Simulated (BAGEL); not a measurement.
# HF/STO-3G (density fitting with qzvpp-jkfit) run of GeH4S (Ge(SH)H3)

Aim: the energy change on altering one bond length of GeH4S (Ge(SH)H3) at HF/STO-3G (density fitting with qzvpp-jkfit), from 2 runs. 

The calculation is run with BAGEL 1.2.2.

1 further run of the same task is left out (set aside as unsound or not needed).

### 1 The molecule

GeH4S has 6 atoms, charge 0, and is taken as a singlet. SMILES: `[H][Ge]([H])([H])[SH]`. The shape comes from GFN2-xTB, which is rough for such elements, and wasn't checked as a minimum.

Bond lengths: Ge1–S2 2.194 Å, S2–H3 1.327 Å, Ge1–H4 1.492 Å, Ge1–H5 1.501 Å, Ge1–H6 1.501 Å. Angles: Ge1–S2–H3 94.3°, S2–Ge1–H4 107.2°, S2–Ge1–H5 110.9°, S2–Ge1–H6 110.5°, H4–Ge1–H5 109.9°, H4–Ge1–H6 109.6°, H5–Ge1–H6 108.7°.

### 2 The energy at HF/STO-3G (density fitting with qzvpp-jkfit)

calc.json

```json
{ "bagel" : [

{
  "title" : "molecule",
  "basis" : "sto-3g",
  "df_basis" : "qzvpp-jkfit",
  "angstrom" : "true",
  "geometry" : [
    { "atom" : "Ge", "xyz" : [    0.201110,   -0.010780,   -0.503070 ] },
    { "atom" : "S", "xyz" : [    0.260440,    0.021500,    1.690160 ] },
    { "atom" : "H", "xyz" : [   -1.059390,    0.053950,    1.826060 ] },
    { "atom" : "H", "xyz" : [    1.614000,   -0.023310,   -0.982370 ] },
    { "atom" : "H", "xyz" : [   -0.508420,    1.199120,   -1.038330 ] },
    { "atom" : "H", "xyz" : [   -0.507750,   -1.240490,   -0.992450 ] }
  ]
},
{ "title" : "hf" },
{ "title" : "print", "file" : "orbitals.molden", "orbitals" : "true" }

]}
```

Started as:

```bash
BAGEL_NUM_THREADS=1 BAGEL calc.json > calc.out
```

Log:

```text
* using 1 threads per process

  ===============================================================
  ===============================================================

  *** Geometry ***

  { "atom" : "Ge", "xyz" : [      0.380043,     -0.020371,     -0.950665 ] },
  { "atom" : "S", "xyz" : [      0.492160,      0.040629,      3.193940 ] },
  { "atom" : "H", "xyz" : [     -2.001957,      0.101951,      3.450753 ] },
  { "atom" : "H", "xyz" : [      3.050018,     -0.044050,     -1.856410 ] },
  { "atom" : "H", "xyz" : [     -0.960775,      2.266008,     -1.962159 ] },
  { "atom" : "H", "xyz" : [     -0.959508,     -2.344186,     -1.875459 ] },

  Number of auxiliary basis functions:      466

  Since a DF basis is specified, we compute 2- and 3-index integrals:
    o Being stored without compression. Storage requirement is 0.004 GB

  Number of basis functions:       31
  Number of electrons      :       52

    * METHOD: MOLECULE                             0.14

  *** RHF ***

  === Nuclear Repulsion ===
   179.6263034462

      * DIIS with orbital gradients will be used.

  === RHF iteration (sto-3g) ===
      0      -2447.25693563          0.00726753           0.03
      1      -2447.28386102          0.00121357           0.02
      2      -2447.28484396          0.00035272           0.02
      3      -2447.28494522          0.00004172           0.02
      4      -2447.28494648          0.00000461           0.02
      5      -2447.28494649          0.00000048           0.02
      6      -2447.28494649          0.00000014           0.02
      7      -2447.28494649          0.00000001           0.02
      8      -2447.28494649          0.00000000           0.02
    * SCF iteration converged.

    * Permanent dipole moment:
           (    0.285283,    -0.006930,     0.306713) a.u.

    * METHOD: HF                                   0.31

    * METHOD: PRINT                                0.00

  ===============================================================
```

Run time: 0.62 s. Hardware: 1 thread of Arm Neoverse V2, shared host.

### 3 The distorted shape, same level

calc.json

```json
{ "bagel" : [

{
  "title" : "molecule",
  "basis" : "sto-3g",
  "df_basis" : "qzvpp-jkfit",
  "angstrom" : "true",
  "geometry" : [
    { "atom" : "Ge", "xyz" : [       0.768200,       0.972991,      -0.111565 ] },
    { "atom" : "S", "xyz" : [       0.827530,       1.005271,       2.081665 ] },
    { "atom" : "H", "xyz" : [      -0.492300,       1.037721,       2.217565 ] },
    { "atom" : "H", "xyz" : [       2.181090,       0.960461,      -0.590865 ] },
    { "atom" : "H", "xyz" : [       0.058670,       2.182891,      -0.646825 ] },
    { "atom" : "H", "xyz" : [      -0.507750,      -1.240490,      -0.992450 ] }
  ]
},

{
  "title" : "hf"
},

{
  "title" : "print",
  "file" : "orbitals.molden",
  "orbitals" : "true"
}

]}
```

Started as:

```bash
BAGEL_NUM_THREADS=1 BAGEL calc.json > calc.out
```

Log:

```text
* using 1 threads per process

  ===============================================================
  ===============================================================

  *** Geometry ***

  { "atom" : "Ge", "xyz" : [      1.451688,      1.838687,     -0.210827 ] },
  { "atom" : "S", "xyz" : [      1.563805,      1.899687,      3.933777 ] },
  { "atom" : "H", "xyz" : [     -0.930312,      1.961008,      4.190591 ] },
  { "atom" : "H", "xyz" : [      4.121663,      1.815008,     -1.116573 ] },
  { "atom" : "H", "xyz" : [      0.110870,      4.125066,     -1.222322 ] },
  { "atom" : "H", "xyz" : [     -0.959508,     -2.344186,     -1.875459 ] },

  Number of auxiliary basis functions:      466

  Since a DF basis is specified, we compute 2- and 3-index integrals:
    o Being stored without compression. Storage requirement is 0.004 GB

  Number of basis functions:       31
  Number of electrons      :       52

    * METHOD: MOLECULE                             0.14

  *** RHF ***

  === Nuclear Repulsion ===
   173.7838275829

      * DIIS with orbital gradients will be used.

  === RHF iteration (sto-3g) ===
      0      -2446.97186988          0.01144776           0.02
      1      -2447.04148201          0.00541008           0.02
      2      -2447.05555921          0.00081309           0.02
      3      -2447.05603274          0.00019948           0.02
      4      -2447.05606875          0.00005738           0.02
      5      -2447.05607245          0.00001270           0.02
      6      -2447.05607263          0.00000308           0.02
      7      -2447.05607264          0.00000079           0.02
      8      -2447.05607264          0.00000019           0.02
      9      -2447.05607264          0.00000005           0.02
     10      -2447.05607264          0.00000001           0.02
     11      -2447.05607264          0.00000000           0.02
    * SCF iteration converged.

    * Permanent dipole moment:
           (    0.080576,    -0.407114,     0.046323) a.u.

    * METHOD: HF                                   0.38

    * METHOD: PRINT                                0.00

  ===============================================================
```

It took 0.68 s on 1 thread of Arm Neoverse V2, shared host.

### 4 Results

Level: HF/STO-3G (density fitting with qzvpp-jkfit).

```
                                                          quantity           value
                                         first shape: total energy  -2447.28495 Eh
                                        first shape: dipole moment          1.06 D
                                          first shape: HOMO energy        -7.18 eV
                                          first shape: LUMO energy        10.47 eV
                                        first shape: HOMO–LUMO gap        17.65 eV
                                     distorted shape: total energy  -2447.05607 Eh
                                    distorted shape: dipole moment          1.06 D
                                      distorted shape: HOMO energy        -5.72 eV
                                      distorted shape: LUMO energy         3.79 eV
                                    distorted shape: HOMO–LUMO gap         9.51 eV
energy change with the Ge1–H6 bond stretched from 1.501 to 2.702 Å        6.228 eV
```

In words: One bond (distorted shape) is far stretched, which a spin-restricted single reference describes badly; a broken-symmetry solution may lie lower. With the Ge1–H6 bond stretched from 1.501 to 2.702 Å the energy rises by 6.23 eV (144 kcal/mol). The first shape isn't relaxed at this level, so the change isn't measured from a minimum. A restricted reference can't describe the breaking bond well at this length. The minimal basis adds a large error of its own.
